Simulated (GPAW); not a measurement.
Crystal: RuS.

```
CELL_PARAMETERS angstrom
3.36897 0.00000 0.00000
-1.68448 2.91761 0.00000
0.00000 0.00000 3.28795
ATOMIC_POSITIONS crystal
Ru 0.00000 0.00000 0.00000
S 0.66667 0.33333 0.50000
```

The cell comes from a database or a generator and needn't be the stable form of this composition.

- Program: GPAW 26.7.0
- Task: relaxation of cell and atoms
- Functional: LDA
- Potentials or basis: the program's PAW data sets (release 1.2.1) made for this functional
- Cutoff: 600 eV
- Basis: pw
- k mesh: 7 × 7 × 6
- Occupations: fermi-dirac, width 0.05 eV
- Spin: no spin polarisation

At the start: pressure -23.7 GPa; volume 16.16 Å³/atom.

Problem. How do energy, volume and symmetry change on relaxing?

Solution. Over 14 steps the energy falls by 249.7 meV/atom and the volume is 13.92 Å³/atom (-13.8 %); space group P-6m2 (No. 187, to 0.05 Å).

The path:
| step | energy change (eV) | largest force (eV/Å) | pressure (GPa) | volume (Å³) |
| --- | --- | --- | --- | --- |
| 1 | 0.0000 | 0.0000 | -23.66 | 32.32 |
| 2 | -0.2162 | 0.0000 | -18.51 | 30.71 |
| 3 | -0.4054 | 0.0000 | 8.39 | 26.47 |
| 4 | -0.4299 | 0.0000 | -1.22 | 27.59 |
| 5 | -0.4306 | 0.0000 | 0.01 | 27.43 |
| 6 | -0.4310 | 0.0000 | 0.37 | 27.40 |
| 7 | -0.3407 | 0.0000 | 22.80 | 25.45 |
| 8 | -0.4337 | 0.0000 | 1.77 | 27.26 |
| 9 | -0.4385 | 0.0000 | 3.28 | 27.11 |
| 10 | -0.4594 | 0.0000 | 7.90 | 26.73 |
| 11 | -0.4660 | 0.0000 | 8.25 | 26.75 |
| 12 | -0.4910 | 0.0000 | 4.28 | 27.32 |
| 13 | -0.4991 | 0.0000 | 0.23 | 27.80 |
| 14 | -0.4994 | 0.0000 | -0.03 | 27.84 |

Final structure:
```cif
data_structure
_symmetry_space_group_name_H-M 'P 1'
_symmetry_Int_Tables_number 1
_cell_length_a 3.3519
_cell_length_b 3.3519
_cell_length_c 2.8615
_cell_angle_alpha 90.000
_cell_angle_beta 90.000
_cell_angle_gamma 120.000
_cell_volume 27.84
loop_
_atom_site_label
_atom_site_type_symbol
_atom_site_fract_x
_atom_site_fract_y
_atom_site_fract_z
_atom_site_occupancy
Ru1 Ru 0.00000 0.00000 0.00000 1
S1 S 0.66667 0.33333 0.50000 1
```

Caveat: the real-space grid changes only in steps as the cell moves.

Cost: the LDA cell relaxation behind this (2 atoms in its input) took 2.7 min (wall time) on one thread of Arm Neoverse V1. The host was shared with other jobs.
